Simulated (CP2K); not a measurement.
# C2H2F2OSi (SMILES OC1=C(F)[SiH]1F): AM1

What is the vertical ionisation energy of C2H2F2OSi at AM1? 

The calculation is run with CP2K 2026.2.

3 further runs of the same task are left out: 3 set aside as unsound or not needed.

## (1) Starting point

The species is C2H2F2OSi (8 atoms), meant as a singlet with charge 0. As SMILES, `OC1=C(F)[SiH]1F`. The shape is that of a GFN2-xTB optimisation. This is one conformer, not always the lowest.

Bond lengths: O1–C2 1.337 Å, C2–C3 1.350 Å, C3–F4 1.356 Å, C2–Si5 1.872 Å, C3–Si5 1.847 Å, Si5–F6 1.608 Å, O1–H7 0.969 Å, Si5–H8 1.438 Å. Some angles: O1–C2–C3 139.2°, O1–C2–Si5 153.1°, C3–C2–Si5 67.7°, C2–C3–F4 134.0°, C2–C3–Si5 69.7°, F4–C3–Si5 156.3°, C2–Si5–C3 42.6°, C2–Si5–F6 120.1°, C3–Si5–F6 120.3°, C2–O1–H7 110.4°.

## (2) Energy and gradient at AM1

molecule.xyz

```xyz
8

O      1.213630    -0.008280     1.594440
C      0.397800    -0.019140     0.535820
C      0.473100    -0.073550    -0.811450
F      1.499010    -0.156350    -1.694870
Si    -1.292000    -0.015180    -0.270660
F     -2.128970     1.352860    -0.382030
H      2.138840    -0.041500     1.309020
H     -2.301420    -1.038870    -0.280270
```

job.inp

```
&GLOBAL
   PROJECT_NAME job
   RUN_TYPE ENERGY_FORCE
   PRINT_LEVEL MEDIUM
&END GLOBAL

&FORCE_EVAL
   METHOD QS
   &DFT
      CHARGE 0
      MULTIPLICITY 1
      ! Quickstep
      &QS
         METHOD AM1
         EPS_DEFAULT 1.0E-10
         &SE
            &COULOMB
               CUTOFF [angstrom] 50
               RC_RANGE [angstrom] 0
            &END COULOMB
            &EXCHANGE
               CUTOFF [angstrom] 50
               RC_RANGE [angstrom] 0
            &END EXCHANGE
         &END SE
      &END QS
      &POISSON
         PERIODIC NONE
         POISSON_SOLVER ANALYTIC
      &END POISSON
      ! self-consistent field
      &SCF
         SCF_GUESS ATOMIC
         EPS_SCF 1.0E-07
         MAX_SCF 100
         ADDED_MOS 4
         &DIAGONALIZATION
            ALGORITHM STANDARD
         &END DIAGONALIZATION
         &MIXING
            METHOD DIRECT_P_MIXING
            ALPHA 0.4
         &END MIXING
      &END SCF
      &PRINT
         &MOMENTS
            PERIODIC F
            REFERENCE COM
            MAX_MOMENT 1
         &END MOMENTS
         &MO ON
            ENERGIES T
            OCCUPATION_NUMBERS T
            NDIGITS 6
            &EACH
               QS_SCF 0
            &END EACH
            ADD_LAST NUMERIC
         &END MO
         &HIRSHFELD OFF
         &END HIRSHFELD
      &END PRINT
   &END DFT
   &SUBSYS
      ! box in angstrom
      &CELL
         ABC [angstrom] 20.4 18.4 19.3
         PERIODIC NONE
      &END CELL
      &TOPOLOGY
         COORD_FILE_NAME molecule.xyz
         COORD_FILE_FORMAT XYZ
         &CENTER_COORDINATES
         &END CENTER_COORDINATES
      &END TOPOLOGY
   &END SUBSYS
   ! extra output
   &PRINT
      &FORCES ON
      &END FORCES
   &END PRINT
&END FORCE_EVAL
```

Command:

```bash
$ OMP_NUM_THREADS=1 cp2k.psmp job.inp > job.out
```

The log of the run:

```text
CP2K| version string:                                       CP2K version 2026.2
[...]
 GLOBAL| Method name                                                        CP2K
[...]
 GLOBAL| Run type                                                   ENERGY_FORCE
[...]
                             - Atoms:                                          8
[...]
                             - Spherical basis functions:                     26
[...]
 Number of electrons:                                                         34
[...]
     1 P_Mix/Diag. 0.40E+00    0.0     0.87624331       -54.2224307034 -5.42E+01
[...]
    20 DIIS/Diag.  0.30E-07    0.0     0.00000007       -60.9280718505 -1.14E-13
  *** SCF run converged in    20 steps ***
  Core-core repulsion energy [eV]:                           2589.80634851652940
  Core Hamiltonian energy [eV]:                             -2749.86294799012694
  Two-electron integral energy [eV]:                        -2995.76110258059452
  Electronic energy [eV]:                                   -4247.74349928042466
  Total energy [eV]:                                        -1657.93715076389503
  Atomic reference energy [eV]:                              1652.36781822705871
  Heat of formation [kcal/mol]:                              -128.43186953310240
[...]
 SE_DIPOLE| Moment [Debye]          1.17981416       1.15142688      -0.25634182
 SE_DIPOLE| Derivative [a.u.]       0.00000000       0.00000000       0.00000000
 ENERGY| Total FORCE_EVAL ( QS ) energy [hartree]            -60.928071850503557
 FORCES| Atomic forces [hartree/bohr]
 FORCES|   Atom     x               y               z               |f|
 FORCES|      1 -6.13013128E-03  8.72653238E-04  7.20916951E-03   9.50327092E-03
 FORCES|      2 -1.50426152E-02 -2.07268162E-03 -1.28010391E-02   1.98605862E-02
 FORCES|      3  5.80574071E-03 -5.08981542E-03 -1.31314897E-02   1.52331503E-02
 FORCES|      4 -2.88546449E-02  3.34980040E-03  2.23689416E-02   3.66630774E-02
 FORCES|      5  3.71828039E-02  4.26330761E-03  9.74028485E-04   3.74390896E-02
 FORCES|      6  1.58041501E-03  6.50559635E-03  1.31617617E-04   6.69610474E-03
 FORCES|      7  7.98370041E-04 -8.66263811E-05 -5.61696638E-03   5.67408232E-03
 FORCES|      8  4.66006176E-03 -7.74223417E-03  8.65737933E-04   9.07787793E-03
 FORCES| Sum    -8.88178420E-16  4.12864187E-16 -1.64798730E-16
 FORCES| Total atomic force                                       9.93215165E-16
[...]
```

Run time: 0.47 s. Hardware: 1 thread of Arm Neoverse N1, shared host; peak memory 0.14 GiB.

## (3) The doublet cation

molecule.xyz is that of step 2.

calc.inp

```
&GLOBAL
  PROJECT_NAME calc
  RUN_TYPE ENERGY_FORCE
  PRINT_LEVEL MEDIUM
&END GLOBAL
&FORCE_EVAL
  METHOD Quickstep
  &DFT
    CHARGE 1
    MULTIPLICITY 2
    UNRESTRICTED_KOHN_SHAM T
    &QS
      METHOD AM1
      EPS_DEFAULT 1.0E-10
      &SE
        &COULOMB
          CUTOFF [angstrom] 50
          RC_RANGE [angstrom] 0
        &END COULOMB
        &EXCHANGE
          CUTOFF [angstrom] 50
          RC_RANGE [angstrom] 0
        &END EXCHANGE
      &END SE
    &END QS
    &POISSON
      PERIODIC NONE
      POISSON_SOLVER ANALYTIC
    &END POISSON
    &SCF
      SCF_GUESS ATOMIC
      EPS_SCF 1.0E-07
      MAX_SCF 100
      ADDED_MOS 2
      &DIAGONALIZATION
        ALGORITHM STANDARD
      &END DIAGONALIZATION
      &MIXING
        METHOD DIRECT_P_MIXING
        ALPHA 0.4
      &END MIXING
    &END SCF
    &PRINT
      &MOMENTS
        PERIODIC F
        REFERENCE COM
        MAX_MOMENT 1
      &END MOMENTS
      &MO ON
        ENERGIES T
        OCCUPATION_NUMBERS T
        NDIGITS 6
        &EACH
          QS_SCF 0
        &END EACH
        ADD_LAST NUMERIC
      &END MO
      &HIRSHFELD OFF
      &END HIRSHFELD
    &END PRINT
  &END DFT
  &SUBSYS
    &CELL
      ABC [angstrom] 20.4 18.4 19.3
      PERIODIC NONE
    &END CELL
    &TOPOLOGY
      COORD_FILE_NAME molecule.xyz
      COORD_FILE_FORMAT XYZ
      &CENTER_COORDINATES
      &END CENTER_COORDINATES
    &END TOPOLOGY
  &END SUBSYS
  &PRINT
    &FORCES ON
    &END FORCES
  &END PRINT
&END FORCE_EVAL
```

Command:

```bash
$ OMP_NUM_THREADS=1 cp2k.psmp -i calc.inp -o calc.out
```

The log of the run:

```text
CP2K| version string:                                       CP2K version 2026.2
[...]
 GLOBAL| Method name                                                        CP2K
[...]
 GLOBAL| Run type                                                   ENERGY_FORCE
[...]
                             - Atoms:                                          8
[...]
                             - Spherical basis functions:                     26
[...]
 Number of electrons:                                                         17
[...]
     1 P_Mix/Diag. 0.40E+00    0.0     0.44332910       -53.6185791693 -5.36E+01
[...]
    33 DIIS/Diag.  0.91E-07    0.0     0.00000009       -60.6075455826 -1.85E-13
  *** SCF run converged in    33 steps ***
  Core-core repulsion energy [eV]:                           2589.80634851652940
  Core Hamiltonian energy [eV]:                             -2697.81955906152461
  Two-electron integral energy [eV]:                        -3082.40395381343615
  Electronic energy [eV]:                                   -4239.02153596824337
  Total energy [eV]:                                        -1649.21518745171375
  Atomic reference energy [eV]:                              1652.36781822705871
  Heat of formation [kcal/mol]:                                72.70139855127786
[...]
 SE_DIPOLE| Moment [Debye]         -0.91196517       2.16914136      -1.15161798
 SE_DIPOLE| Derivative [a.u.]       0.00000000       0.00000000       0.00000000
 ENERGY| Total FORCE_EVAL ( QS ) energy [hartree]            -60.607545582594724
 FORCES| Atomic forces [hartree/bohr]
 FORCES|   Atom     x               y               z               |f|
 FORCES|      1 -4.98851362E-02  1.18939582E-04 -4.70141247E-02   6.85482960E-02
 FORCES|      2  3.37364981E-02  2.25983392E-03  1.19388086E-01   1.24083734E-01
 FORCES|      3  6.02779334E-02 -1.00656566E-02 -1.20175878E-01   1.34822062E-01
 FORCES|      4 -5.89191804E-02  5.48895191E-03  5.00132300E-02   7.74785234E-02
 FORCES|      5 -2.06644258E-02  1.90773972E-02 -3.49643349E-03   2.83406179E-02
 FORCES|      6  1.48902701E-02 -5.61777141E-03  1.47259996E-03   1.59827423E-02
 FORCES|      7  1.32608554E-02 -1.96482417E-04 -1.27507885E-03   1.33234649E-02
 FORCES|      8  7.30318536E-03 -1.10652122E-02  1.08759933E-03   1.33025678E-02
 FORCES| Sum     1.11022302E-16  4.26741975E-16 -1.38777878E-17
 FORCES| Total atomic force                                       4.41165794E-16
[...]
```

Run time: 0.57 s. Hardware: 1 thread of Arm Neoverse N1, shared host; peak memory 0.14 GiB.

## (4) Summary of results

Level: AM1.

| quantity | value |
| --- | --- |
| singlet C2H2F2OSi: total energy | -60.92807 Eh |
| singlet C2H2F2OSi: dipole moment | 1.67 D |
| singlet C2H2F2OSi: HOMO energy | -9.26 eV |
| singlet C2H2F2OSi: LUMO energy | -0.34 eV |
| singlet C2H2F2OSi: HOMO–LUMO gap | 8.92 eV |
| singlet C2H2F2OSi: heat of formation at this unrelaxed shape | -128.4 kcal/mol |
| singlet C2H2F2OSi: largest force on an atom | 1.925 eV/Å |
| doublet cation: total energy | -60.60755 Eh |
| doublet cation: HOMO energy (highest over α and β) | -16.30 eV |
| doublet cation: LUMO energy (lowest over α and β) | -8.23 eV |
| doublet cation: heat of formation at this unrelaxed shape | 72.7 kcal/mol |
| doublet cation: largest force on an atom | 6.933 eV/Å |
| vertical ionisation energy (to the doublet cation) | 8.722 eV |

Removing an electron at fixed nuclei costs 8.72 eV (201 kcal/mol). The largest force (singlet C2H2F2OSi) is 1.93 eV/Å: the shape isn't a stationary point for this species at this level.
